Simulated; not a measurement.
# Ir2Rh: one candidate of a structure search, part 2 of 3

Where does this trial cell of Ir2Rh go when cell and atoms are let free?

DFT PBE, scalar-relativistic, plane waves, PAW.

### Step 3. A loose first relaxation

input.yaml

```yaml
crystal:
  lattice:
    - [2.72793559, 0.0, 0.0]
    - [-1.3639678, 2.36246152, 0.0]
    - [0.0, 0.0, 13.03281294]
  atoms:
    - { symbol: Ir, position: [0.33333333, 0.66666667, 0.0] }
    - { symbol: Ir, position: [0.33333333, 0.66666667, 0.33333333] }
    - { symbol: Ir, position: [0.33333333, 0.66666667, 0.66666667] }
    - { symbol: Ir, position: [0.66666667, 0.33333333, 0.5] }
    - { symbol: Rh, position: [0.66666667, 0.33333333, 0.16666667] }
    - { symbol: Rh, position: [0.66666667, 0.33333333, 0.83333333] }
basis:
  ecutwfc: 420
kpoints:
  mp_grid: { grid: [6, 6, 2] }
hamiltonian:
  xc: pbe
scf:
  occupations: { method: gaussian, width: 0.1 }
  lower_state_search: "off"
output:
  forces: true
  stress: true
  eigenvalues: true
relax:
  adjacent_minimum: "off"
  f_tol: 0.04
  max_steps: 70
  cell: { stress_tol: 0.4 }
```

Command:

```sh
$ dft run input.yaml --threads 1 --pin off --max-ram 2560MiB --backend cpu --events-out ev --progress --plain --runs-dir out
```

Output:

```text
Warning: RAYON_NUM_THREADS=1 ignored (pool sized by the plan → 1); use --threads N
Engine: dft, x86_64-unknown-linux-gnu
Pseudopotentials: kind: paw
Pseudopotential: Ir, paw, valence charge 17, recommended cutoff 420 eV (normal), Ir.paw
Pseudopotential: Rh, paw, valence charge 17, recommended cutoff 420 eV (normal), Rh.paw
Functional definition: PBE
  parameter kappa = 0.804
  parameter beta = 0.06672455060314922
  exchange = pbe_x(kappa = kappa, mu = beta*pi^2/3)
  correlation = pbe_c(beta = beta)
Crystal: 6 atoms, lattice volume = 83.992 Å³
Basis set: ecut = 420 eV, 1657 PW (Γ), exchange–correlation on 40×40×180 points (8 copies of the dense FFT grid, shifted against one another)
Bands: 62, of which v1, the nominal top of the filled ones, is band 51 counted from 1 (50 counted from 0)
Symmetry: 12 space group operations
Space group: P-6m2 (ITA 187), of the structure as read, at distance tolerance 4.4e-5 Å
k-points: 14 of 72 (time reversal used)
Non-local potential: Ir, projectors of the file, l = 0: 3, l = 1: 2, l = 2: 2, l = 3: 1
Non-local potential: Rh, projectors of the file, l = 0: 3, l = 1: 2, l = 2: 2, l = 3: 1
PAW form: soft (Blöchl's): semilocal exchange-correlation on the pseudo side does not see the compensation charge
PAW one-centre angular grid: Ir, 590 points (default); XC on 64 Gauss nodes
PAW one-centre angular grid: Rh, 590 points (default); XC on 64 Gauss nodes
Initial density: superposition of atomic densities (neutral atoms: chi_scale 0, normalization atom), corrected by the library's trained network
Initial wavefunctions: pseudopotential atomic-orbital guess
Functional: x = pbe(κ = 0.804, μ = 0.2195149727645171), c = pbe(β = 0.06672455060314922)
SCF iter   1: F=—  HF=-60546.593872 eV  |F-HF|=—  |Δ(HF+E_count)|=         —  Δρ=1.45e-2  dr2=7.28e-2  ethr=1.77e-3  ⟨swp⟩=5.7  Hψ=2856  notcnv=0  defer=2
preconditioner: auto → Kerker (q_TF=auto, 2.818 Å⁻¹)  [metal: Δε(μ)=0.039 eV  Ē_g=7.286 eV  σ=0.100 eV  W_gap=0.22  n_scr=28 (ndim 8)  ℏωp=29.8 eV  f_vac=0.000  D(μ)=7.79/eV (n_scr^D=94)]
SCF iter   2: F=—  HF=-60546.596871 eV  |F-HF|=—  |Δ(HF+E_count)|=   3.00e-3  Δρ=7.75e-3  dr2=2.47e-2  ethr=7.13e-5  ⟨swp⟩=1.1  Hψ=1009  notcnv=0  defer=3
SCF iter   3: F=—  HF=-60546.597831 eV  |F-HF|=—  |Δ(HF+E_count)|=   9.60e-4  Δρ=7.53e-4  dr2=1.09e-3  ethr=2.43e-5  ⟨swp⟩=2.2  Hψ=1206  notcnv=0  defer=3
SCF iter   4: F=—  HF=-60546.597843 eV  |F-HF|=—  |Δ(HF+E_count)|=   1.19e-5  Δρ=1.49e-4  dr2=8.41e-5  ethr=1.07e-6  ⟨swp⟩=1.1  Hψ=836  notcnv=0  defer=3
SCF iter   5: F=—  HF=-60546.597809 eV  |F-HF|=—  |Δ(HF+E_count)|=   3.45e-5  Δρ=5.61e-5  dr2=1.94e-5  ethr=8.24e-8  ⟨swp⟩=1.4  Hψ=936  notcnv=0  defer=3
SCF iter   6: F=—  HF=-60546.597808 eV  |F-HF|=—  |Δ(HF+E_count)|=   6.15e-7  Δρ=1.86e-5  dr2=7.84e-7  ethr=1.91e-8  ⟨swp⟩=1.0  Hψ=835  notcnv=0  defer=3
SCF iter   7: F=-60546.597808 eV  HF=-60546.597808 eV  |F-HF|=7.11e-8  |Δ(HF+E_count)|=   1.99e-8  Δρ=5.52e-6  dr2=7.92e-8  ethr=9.80e-11  ⟨swp⟩=7.8  Hψ=3069  notcnv=0
SCF 1 converged in 7 iterations: F = -60546.597808 eV  dr2 = 7.92e-8
relax step   1: F+E_penalty+E_count = -60546.59780819 eV  Δ(F+E_penalty+E_count) = +0.000e0 eV  max|allowed force component| = 1.416e-1 eV/Å  Δτ_max = 0.0000 Å  P = +10.022 GPa  Ω = 83.992 Å³  (7 SCF iters, dr2 threshold 1.00e-7 eV, accepted)
Crystal: 6 atoms, lattice volume = 90.618 Å³
Basis set: ecut = 420 eV, 1785 PW (Γ), exchange–correlation on 40×40×180 points (8 copies of the dense FFT grid, shifted against one another)
Initial density: handed on by an earlier stage of this run
Initial wavefunctions: those handed on with the density
iter 1 solved again at ethr=1.47e-3 eV; its pass at ethr=3.10e-3 eV (dr2=1.50e0 eV) is discarded
SCF iter   1: F=—  HF=-60546.533725 eV  |F-HF|=—  |Δ(HF+E_count)|=         —  Δρ=1.55e-2  dr2=1.50e0  ethr=1.47e-3  ⟨swp⟩=1.1  Hψ=3516  notcnv=0
preconditioner: auto → Kerker (q_TF=auto, 2.783 Å⁻¹)  [metal: Δε(μ)=0.020 eV  Ē_g=6.626 eV  σ=0.100 eV  W_gap=0.11  n_scr=40 (ndim 8)  ℏωp=28.7 eV  f_vac=0.000  D(μ)=9.23/eV (n_scr^D=108)]
SCF iter   2: F=—  HF=-60546.509508 eV  |F-HF|=—  |Δ(HF+E_count)|=   2.42e-2  Δρ=7.26e-3  dr2=4.45e-1  ethr=1.47e-3  ⟨swp⟩=1.0  Hψ=868  notcnv=0
SCF iter   3: F=—  HF=-60546.500758 eV  |F-HF|=—  |Δ(HF+E_count)|=   8.75e-3  Δρ=1.30e-3  dr2=2.81e-2  ethr=4.36e-4  ⟨swp⟩=1.0  Hψ=868  notcnv=0
SCF iter   4: F=—  HF=-60546.499956 eV  |F-HF|=—  |Δ(HF+E_count)|=   8.02e-4  Δρ=3.69e-4  dr2=1.44e-3  ethr=2.76e-5  ⟨swp⟩=1.0  Hψ=868  notcnv=0
SCF iter   5: F=—  HF=-60546.499911 eV  |F-HF|=—  |Δ(HF+E_count)|=   4.49e-5  Δρ=1.26e-4  dr2=9.94e-5  ethr=1.41e-6  ⟨swp⟩=1.1  Hψ=869  notcnv=0
SCF iter   6: F=—  HF=-60546.499861 eV  |F-HF|=—  |Δ(HF+E_count)|=   4.98e-5  Δρ=3.92e-5  dr2=1.80e-6  ethr=9.74e-8  ⟨swp⟩=1.1  Hψ=869  notcnv=0
SCF iter   7: F=-60546.499861 eV  HF=-60546.499862 eV  |F-HF|=1.71e-7  |Δ(HF+E_count)|=   1.10e-7  Δρ=1.10e-5  dr2=2.24e-7  ethr=5.88e-10  ⟨swp⟩=5.1  Hψ=2870  notcnv=0
SCF 2 converged in 7 iterations: F = -60546.499861 eV  dr2 = 2.24e-7
relax step   2: F+E_penalty+E_count = -60546.49986137 eV  Δ(F+E_penalty+E_count) = +9.795e-2 eV  max|allowed force component| = 1.719e-1 eV/Å  Δτ_max = 0.0170 Å  P = -12.787 GPa  Ω = 90.618 Å³  energy of the carried Pulay correction = -3.852e-3 eV  (7 SCF iters, dr2 threshold 6.00e-7 eV, rejected (line search))
Crystal: 6 atoms, lattice volume = 86.794 Å³
Basis set: ecut = 420 eV, 1693 PW (Γ), exchange–correlation on 40×40×180 points (8 copies of the dense FFT grid, shifted against one another)
iter 1 solved again at ethr=3.44e-4 eV; its pass at ethr=3.10e-3 eV (dr2=3.51e-1 eV) is discarded
SCF iter   1: F=—  HF=-60546.683791 eV  |F-HF|=—  |Δ(HF+E_count)|=         —  Δρ=7.86e-3  dr2=3.52e-1  ethr=3.44e-4  ⟨swp⟩=1.2  Hψ=3863  notcnv=0
preconditioner: auto → Kerker (q_TF=auto, 2.803 Å⁻¹)  [metal: Δε(μ)=0.011 eV  Ē_g=6.984 eV  σ=0.100 eV  W_gap=0.06  n_scr=40 (ndim 8)  ℏωp=29.3 eV  f_vac=0.000  D(μ)=8.16/eV (n_scr^D=94)]
SCF iter   2: F=—  HF=-60546.677171 eV  |F-HF|=—  |Δ(HF+E_count)|=   6.62e-3  Δρ=3.73e-3  dr2=1.09e-1  ethr=3.44e-4  ⟨swp⟩=1.0  Hψ=868  notcnv=0
SCF iter   3: F=—  HF=-60546.674732 eV  |F-HF|=—  |Δ(HF+E_count)|=   2.44e-3  Δρ=6.17e-4  dr2=5.10e-3  ethr=1.07e-4  ⟨swp⟩=1.0  Hψ=868  notcnv=0
SCF iter   4: F=—  HF=-60546.674532 eV  |F-HF|=—  |Δ(HF+E_count)|=   2.00e-4  Δρ=1.87e-4  dr2=3.80e-4  ethr=5.00e-6  ⟨swp⟩=1.0  Hψ=868  notcnv=0
SCF iter   5: F=—  HF=-60546.674523 eV  |F-HF|=—  |Δ(HF+E_count)|=   8.48e-6  Δρ=6.94e-5  dr2=2.89e-6  ethr=3.72e-7  ⟨swp⟩=1.0  Hψ=868  notcnv=0
SCF iter   6: F=—  HF=-60546.674479 eV  |F-HF|=—  |Δ(HF+E_count)|=   4.41e-5  Δρ=1.83e-5  dr2=3.31e-7  ethr=2.84e-9  ⟨swp⟩=2.2  Hψ=1265  notcnv=0
SCF iter   7: F=—  HF=-60546.674479 eV  |F-HF|=—  |Δ(HF+E_count)|=   7.98e-9  Δρ=5.94e-6  dr2=2.08e-8  ethr=3.25e-10  ⟨swp⟩=2.1  Hψ=1240  notcnv=0
SCF iter   8: F=-60546.674479 eV  HF=-60546.674479 eV  |F-HF|=5.24e-10  |Δ(HF+E_count)|=  7.20e-10  Δρ=1.68e-6  dr2=1.29e-9  ethr=3.76e-12  ⟨swp⟩=4.1  Hψ=2761  notcnv=0
SCF 3 converged in 8 iterations: F = -60546.674479 eV  dr2 = 1.29e-9
relax step   3: F+E_penalty+E_count = -60546.67447924 eV  Δ(F+E_penalty+E_count) = -7.667e-2 eV  max|allowed force component| = 3.216e-2 eV/Å  Δτ_max = 0.0083 Å  P = -0.908 GPa  Ω = 86.794 Å³  energy of the carried Pulay correction = -1.665e-3 eV  (8 SCF iters, accepted)
Crystal: 6 atoms, lattice volume = 86.599 Å³
iter 1 solved again at ethr=8.03e-7 eV; its pass at ethr=3.10e-3 eV (dr2=8.19e-4 eV) is discarded
SCF iter   1: F=—  HF=-60546.675307 eV  |F-HF|=—  |Δ(HF+E_count)|=         —  Δρ=4.23e-4  dr2=7.98e-4  ethr=8.03e-7  ⟨swp⟩=3.0  Hψ=3210  notcnv=0
preconditioner: auto → Kerker (q_TF=auto, 2.804 Å⁻¹)  [metal: Δε(μ)=0.036 eV  Ē_g=7.003 eV  σ=0.100 eV  W_gap=0.20  n_scr=40 (ndim 8)  ℏωp=29.3 eV  f_vac=0.000  D(μ)=8.18/eV (n_scr^D=94)]
SCF iter   2: F=—  HF=-60546.675294 eV  |F-HF|=—  |Δ(HF+E_count)|=   1.23e-5  Δρ=2.14e-4  dr2=2.63e-4  ethr=7.82e-7  ⟨swp⟩=1.0  Hψ=868  notcnv=0
SCF iter   3: F=—  HF=-60546.675225 eV  |F-HF|=—  |Δ(HF+E_count)|=   6.89e-5  Δρ=3.74e-5  dr2=1.46e-5  ethr=2.58e-7  ⟨swp⟩=1.0  Hψ=868  notcnv=0
iter 4 did not close the SCF: its close was put off for the readings that it lacked (scf_convergence_deferred on its scf_iter line)
SCF iter   4: F=-60546.675224 eV  HF=-60546.675225 eV  |F-HF|=3.62e-7  |Δ(HF+E_count)|=   6.22e-7  Δρ=1.32e-5  dr2=4.15e-7  ethr=1.43e-8  ⟨swp⟩=1.0  Hψ=868  notcnv=0
iter 5 did not close the SCF: its close was put off for the readings that it lacked (scf_convergence_deferred on its scf_iter line)
SCF iter   5: F=-60546.675225 eV  HF=-60546.675225 eV  |F-HF|=1.21e-7  |Δ(HF+E_count)|=   5.02e-8  Δρ=5.22e-6  dr2=1.29e-7  ethr=4.07e-10  ⟨swp⟩=2.1  Hψ=1195  notcnv=0
SCF iter   6: F=-60546.675225 eV  HF=-60546.675225 eV  |F-HF|=1.03e-8  |Δ(HF+E_count)|=   4.95e-9  Δρ=1.18e-6  dr2=1.10e-8  ethr=1.26e-10  ⟨swp⟩=1.9  Hψ=2325  notcnv=0
SCF 4 converged in 6 iterations: F = -60546.675225 eV  dr2 = 1.10e-8
relax step   4: F+E_penalty+E_count = -60546.67522466 eV  Δ(F+E_penalty+E_count) = -7.454e-4 eV  max|allowed force component| = 1.061e-2 eV/Å  Δτ_max = 0.0026 Å  P = -0.211 GPa  Ω = 86.599 Å³  energy of the carried Pulay correction = -1.551e-3 eV  (6 SCF iters, dr2 threshold 6.00e-7 eV, accepted)
Crystal: 6 atoms, lattice volume = 86.553 Å³
Basis set: ecut = 420 eV, 1681 PW (Γ), exchange–correlation on 40×40×180 points (8 copies of the dense FFT grid, shifted against one another)
iter 1 solved again at ethr=2.01e-7 eV; its pass at ethr=3.10e-3 eV (dr2=2.05e-4 eV) is discarded
SCF iter   1: F=—  HF=-60546.675454 eV  |F-HF|=—  |Δ(HF+E_count)|=         —  Δρ=2.42e-4  dr2=2.04e-4  ethr=2.01e-7  ⟨swp⟩=3.0  Hψ=3151  notcnv=0
preconditioner: auto → Kerker (q_TF=auto, 2.804 Å⁻¹)  [metal: Δε(μ)=0.035 eV  Ē_g=7.008 eV  σ=0.100 eV  W_gap=0.19  n_scr=40 (ndim 8)  ℏωp=29.3 eV  f_vac=0.000  D(μ)=8.14/eV (n_scr^D=94)]
SCF iter   2: F=—  HF=-60546.675391 eV  |F-HF|=—  |Δ(HF+E_count)|=   6.22e-5  Δρ=1.12e-4  dr2=5.79e-5  ethr=2.00e-7  ⟨swp⟩=1.0  Hψ=868  notcnv=0
SCF iter   3: F=—  HF=-60546.675390 eV  |F-HF|=—  |Δ(HF+E_count)|=   1.93e-6  Δρ=2.14e-5  dr2=4.03e-6  ethr=5.67e-8  ⟨swp⟩=1.0  Hψ=868  notcnv=0
iter 4 did not close the SCF: its close was put off for the readings that it lacked (scf_convergence_deferred on its scf_iter line)
SCF iter   4: F=-60546.675389 eV  HF=-60546.675389 eV  |F-HF|=1.39e-7  |Δ(HF+E_count)|=   1.85e-7  Δρ=8.16e-6  dr2=1.57e-7  ethr=3.95e-9  ⟨swp⟩=1.0  Hψ=868  notcnv=0
iter 5 did not close the SCF: its close was put off for the readings that it lacked (scf_convergence_deferred on its scf_iter line)
SCF iter   5: F=-60546.675389 eV  HF=-60546.675389 eV  |F-HF|=5.79e-8  |Δ(HF+E_count)|=   1.99e-8  Δρ=3.47e-6  dr2=5.99e-8  ethr=1.54e-10  ⟨swp⟩=2.0  Hψ=1116  notcnv=0
SCF iter   6: F=-60546.675389 eV  HF=-60546.675389 eV  |F-HF|=2.41e-9  |Δ(HF+E_count)|=   2.36e-9  Δρ=8.97e-7  dr2=2.66e-9  ethr=5.88e-11  ⟨swp⟩=2.0  Hψ=2359  notcnv=0
SCF 5 converged in 6 iterations: F = -60546.675389 eV  dr2 = 2.66e-9
relax step   5: F+E_penalty+E_count = -60546.67538935 eV  Δ(F+E_penalty+E_count) = -1.647e-4 eV  max|allowed force component| = 1.610e-3 eV/Å  Δτ_max = 0.0009 Å  P = -0.037 GPa  Ω = 86.553 Å³  energy of the carried Pulay correction = -1.524e-3 eV  (6 SCF iters, dr2 threshold 6.00e-7 eV, accepted)
Initial wavefunctions: pseudopotential atomic-orbital guess (no wavefunctions were taken with the density)
iter 1 solved again at ethr=6.13e-8 eV; its pass at ethr=3.10e-3 eV (dr2=6.26e-5 eV) is discarded
SCF iter   1: F=—  HF=-60546.676475 eV  |F-HF|=—  |Δ(HF+E_count)|=         —  Δρ=3.32e-4  dr2=2.79e-6  ethr=6.13e-8  ⟨swp⟩=3.1  Hψ=4859  notcnv=0
SCF iter   2: F=—  HF=-60546.676567 eV  |F-HF|=—  |Δ(HF+E_count)|=   9.16e-5  Δρ=1.69e-4  dr2=7.17e-7  ethr=2.74e-9  ⟨swp⟩=1.6  Hψ=911  notcnv=0
iter 3 did not close the SCF: its close was put off for the readings that it lacked (scf_convergence_deferred on its scf_iter line)
SCF iter   3: F=-60546.676613 eV  HF=-60546.676613 eV  |F-HF|=5.47e-9  |Δ(HF+E_count)|=   4.61e-5  Δρ=2.65e-6  dr2=1.08e-9  ethr=7.03e-10  ⟨swp⟩=2.9  Hψ=1545  notcnv=0
iter 4 did not close the SCF: its close was put off for the readings that it lacked (scf_convergence_deferred on its scf_iter line)
SCF iter   4: F=-60546.676613 eV  HF=-60546.676613 eV  |F-HF|=2.91e-11  |Δ(HF+E_count)|=   5.52e-9  Δρ=4.89e-7  dr2=1.02e-10  ethr=1.05e-12  ⟨swp⟩=2.1  Hψ=1280  notcnv=0
iter 5 did not close the SCF: its close was put off for the readings that it lacked (scf_convergence_deferred on its scf_iter line)
SCF iter   5: F=-60546.676613 eV  HF=-60546.676613 eV  |F-HF|=7.28e-12  |Δ(HF+E_count)|=  4.37e-11  Δρ=1.25e-7  dr2=1.75e-11  ethr=1.00e-12  ⟨swp⟩=1.0  Hψ=868  notcnv=0
iter 6 did not close the SCF: its close was put off for the readings that it lacked (scf_convergence_deferred on its scf_iter line)
SCF iter   6: F=-60546.676613 eV  HF=-60546.676613 eV  |F-HF|=1.46e-11  |Δ(HF+E_count)|=  1.46e-11  Δρ=2.56e-8  dr2=2.23e-12  ethr=1.00e-12  ⟨swp⟩=1.0  Hψ=868  notcnv=0
SCF iter   7: F=-60546.676613 eV  HF=-60546.676613 eV  |F-HF|=0.00e0  |Δ(HF+E_count)|=  1.46e-11  Δρ=1.32e-8  dr2=3.36e-13  ethr=1.00e-12  ⟨swp⟩=1.0  Hψ=1792  notcnv=0
SCF 6 converged in 7 iterations: F = -60546.676613 eV  dr2 = 3.36e-13
relax step   6: F+E_penalty+E_count = -60546.67661291 eV  Δ(F+E_penalty+E_count) = -1.224e-3 eV  max|allowed force component| = 1.601e-3 eV/Å  Δτ_max = 0.0000 Å  P = -0.054 GPa  Ω = 86.553 Å³  stress off target by 9.33e-2 GPa  SCF on the basis re-selected at this cell (its energy is not comparable with the rows above)  (7 SCF iters)
basis re-selected at this cell: Δ(F+E_penalty+E_count) = -1.224e-3 eV, ΔP = -0.017 GPa vs the last step (what re-selecting the basis moved, of the pressure what is left beyond the Pulay correction that the steps carried, after the strain that the cell walked since its last selection, with what the two solves' SCF thresholds leave and, on support functions, any second-order correction that the steps lacked; it is no measure of the basis error at this ecutwfc). This SCF's stress stands 9.33e-2 GPa from its target on what of the cell is left free (relax.cell.stress_tol is 4.00e-1 GPa) and its largest allowed force component is 1.60e-3 eV/Å (relax.f_tol is 4.00e-2 eV/Å): within both
SCF converged after 7 iterations
Free energy (F): -60546.676613 eV
Harris-Foulkes:  -60546.676613 eV  (|F-HF|=0.00e0)
Internal energy: -60546.635891 eV  (E = F + TS)
E sigma→0 (E₀):  -60546.656252 eV
Entropy (-TS):   -0.040722 eV (-6.787 meV/atom)
Fermi energy:    23.836337 eV
--- Per-component energies (eV) ---
  E_band       = -574.809808
  E_kinetic    = 3634.745007
  E_local      = -7594.930396  (includes V_loc(G=0)·N_el)
  E_nonlocal   = 999.720490
  E_hartree    = 2805.342926
  E_xc         = -1514.368589
  E_vxc        = -1755.786595  (∫ρ·V_xc dr)
  E_paw        = -44067.140403  (= ΣΔE_a)
  E_vpaw       = -1469.246147  (= ΣTr[D̂ρ^β])
  E_aug_tail   = 0.001987  (compensation charges beyond the density's cutoff)
  E_ewald      = -14810.006914
  E_smearing   = -0.040722  (= −TS)
  E_closure    = 0.000000  (closes the sum)
  Σ components = -60546.676613   (vs F -60546.676613, Δ=0.00e0)
--- Forces (eV/Å), atoms counted from 1 ---
  atom   1  Ir    -0.00000000     0.00000000     0.00000000
  atom   2  Ir     0.00000000     0.00000000    -0.00076899
  atom   3  Ir     0.00000000     0.00000000     0.00076899
  atom   4  Ir    -0.00000000    -0.00000000     0.00000000
  atom   5  Rh     0.00000000    -0.00000000    -0.00160075
  atom   6  Rh     0.00000000    -0.00000000     0.00160075
  max |Σ_I F_I| component: 6.48e-17 eV/Å
--- Stress (GPa, compression-positive) ---
       -0.034991       0.000000       0.000000
        0.000000      -0.034991       0.000000
        0.000000       0.000000      -0.093292
  P = ⅓ Tr σ = -0.0544 GPa (-0.544 kbar)
--- Band table (eV; the first three rows and the last of 14) ---
  k-point 0: bands = ["-68.9922", "-68.8357", "-68.8318", "-68.7846", "-55.0458", "-55.0456", "-26.1815", "-25.8011", "-25.7370", "-25.5897", "-25.5732", "-25.5732", "-25.4168", "-25.4168", "-25.4043", "-25.4043", "-25.3660", "-25.3660", "-23.0213", "-22.9918", "-22.6528", "-22.6528", "-22.6521", "-22.6521", "13.4952", "14.8611", "15.0337", "16.0469", "17.2914", "17.5033", "19.9949", "20.0633", "20.0633", "20.1896", "20.1896", "20.1943", "20.4527", "20.4527", "20.6103", "20.6103", "20.6642", "20.8081", "20.8081", "21.0478", "21.1004", "21.2200", "21.2200", "21.6070", "21.6070", "22.7200", "22.7200", "22.7268", "22.7268", "23.8625", "23.8993", "23.8993", "24.0170", "24.0170", "24.1580", "24.1580", "31.5886", "35.9421"]
  k-point 1: bands = ["-68.9922", "-68.8357", "-68.8318", "-68.7846", "-55.0458", "-55.0456", "-26.1813", "-25.8042", "-25.7328", "-25.5909", "-25.5732", "-25.5732", "-25.4168", "-25.4168", "-25.4043", "-25.4043", "-25.3660", "-25.3660", "-23.0212", "-22.9919", "-22.6528", "-22.6528", "-22.6520", "-22.6520", "13.5419", "14.4967", "15.4842", "15.9647", "17.2941", "17.4793", "19.9981", "20.0415", "20.0901", "20.0901", "20.2012", "20.2012", "20.4141", "20.4141", "20.4626", "20.5047", "20.5047", "20.6063", "20.9575", "20.9575", "21.1328", "21.1328", "21.9526", "21.9526", "22.0232", "22.0232", "22.6796", "22.9385", "23.3259", "23.3259", "23.6029", "23.6029", "24.0862", "24.0862", "24.1808", "24.1808", "32.9408", "33.1718"]
  k-point 2: bands = ["-68.9826", "-68.8270", "-68.8240", "-68.7759", "-55.0324", "-55.0322", "-26.1401", "-25.8318", "-25.7171", "-25.6541", "-25.6296", "-25.6090", "-25.5335", "-25.5132", "-25.4967", "-25.4482", "-25.4312", "-25.3975", "-23.0051", "-22.9849", "-22.7608", "-22.7591", "-22.6791", "-22.6781", "14.4650", "15.7718", "15.9095", "16.9194", "17.9279", "18.1637", "19.1914", "19.2473", "19.4725", "19.7493", "19.8445", "20.0040", "20.0894", "20.4163", "20.6853", "20.6910", "20.7432", "21.0455", "21.1229", "21.1340", "21.1588", "21.3446", "21.3687", "21.5214", "21.7835", "21.8858", "22.6236", "22.6260", "22.9088", "22.9268", "23.9441", "24.0727", "24.4211", "25.0358", "25.2756", "27.8604", "31.4575", "35.9792"]
  k-point 13: bands = ["-68.9490", "-68.7965", "-68.7965", "-68.7454", "-54.9852", "-54.9852", "-26.0156", "-26.0127", "-25.9579", "-25.7779", "-25.7722", "-25.7300", "-25.7299", "-25.7213", "-25.7170", "-25.6600", "-25.6462", "-25.6210", "-22.9609", "-22.9534", "-22.9531", "-22.9507", "-22.9501", "-22.9430", "17.5869", "17.9295", "18.0720", "18.1057", "18.3859", "18.6124", "18.7183", "18.7520", "18.8324", "19.0788", "19.3600", "19.5151", "19.9545", "20.1412", "20.1699", "20.2557", "20.3097", "20.6227", "21.6949", "21.7872", "21.9566", "21.9612", "23.6549", "23.7278", "23.8422", "23.9001", "24.0696", "24.0838", "24.1485", "24.2083", "28.5290", "28.5756", "28.9183", "30.1548", "30.4486", "30.4724", "30.6684", "31.1692"]
--- Relaxed structure (5 steps of the walk, 4 accepted, 1 SCFs on fresh bases) ---
  F+E_penalty+E_count = -60546.67661291 eV   max|allowed force component| = 1.601e-3 eV/Å   (the final SCF, on the basis selected at the relaxed cell)
  cell:  # Å, volume = 86.5527 Å³
    - [2.758780473337456, 2.9193919397079276e-9, 0.0]
    - [-1.3793902391969957, 2.3891739719149996, 0.0]
    - [0.0, 0.0, 13.131536677209764]
  atoms:
    - { symbol: Ir, position: [0.3333333333333333, 0.6666666666666665, 1.3865031510297838e-21] }
    - { symbol: Ir, position: [0.3333333333333333, 0.6666666666666665, 0.3335171126815392] }
    - { symbol: Ir, position: [0.3333333333333333, 0.6666666666666665, 0.6664828873184607] }
    - { symbol: Ir, position: [0.6666666666666666, 0.3333333333333333, 0.49999999999999994] }
    - { symbol: Rh, position: [0.6666666666666666, 0.3333333333333333, 0.16604831515568222] }
    - { symbol: Rh, position: [0.6666666666666666, 0.3333333333333333, 0.8339516848443177] }
```

It took 49 s on 1 thread of AMD EPYC 7R43 (Zen 3), shared host; peak memory 0.42 GiB.

The steps of the relaxation:

```
step  energy from step 1 (eV/cell)  largest force component (eV/Å)  pressure (GPa)  volume (Å³)
   1                        0.0000                          0.1416           10.02        83.99
   2                        0.0979                          0.1719          -12.79        90.62
   3                       -0.0767                          0.0322           -0.91        86.79
   4                       -0.0774                          0.0106           -0.21        86.60
   5                       -0.0776                          0.0016           -0.04        86.55
   6                       -0.0788                          0.0016           -0.05        86.55
```

Step 1 is the start. Step 6 repeats the geometry before it on a plane-wave basis chosen anew for that cell, so its energy need not be comparable with the rows above. Step 2 was tried and not accepted.

|  | before | after | change |
| --- | --- | --- | --- |
| a (Å) | 2.728 | 2.759 | +1.1 % |
| b (Å) | 2.728 | 2.759 | +1.1 % |
| c (Å) | 13.033 | 13.132 | +0.8 % |
| volume (Å³/atom) | 14.00 | 14.43 | +3.0 % |
| shortest distance (Å) | 2.683 | 2.700 | +0.6 % |
| space group (0.01 Å) | P-6m2 | P-6m2 | same |

Forces and stress were held to the start's 12 operations: a distortion of lower symmetry was not tested.

(Continued in part 3 of 3.)
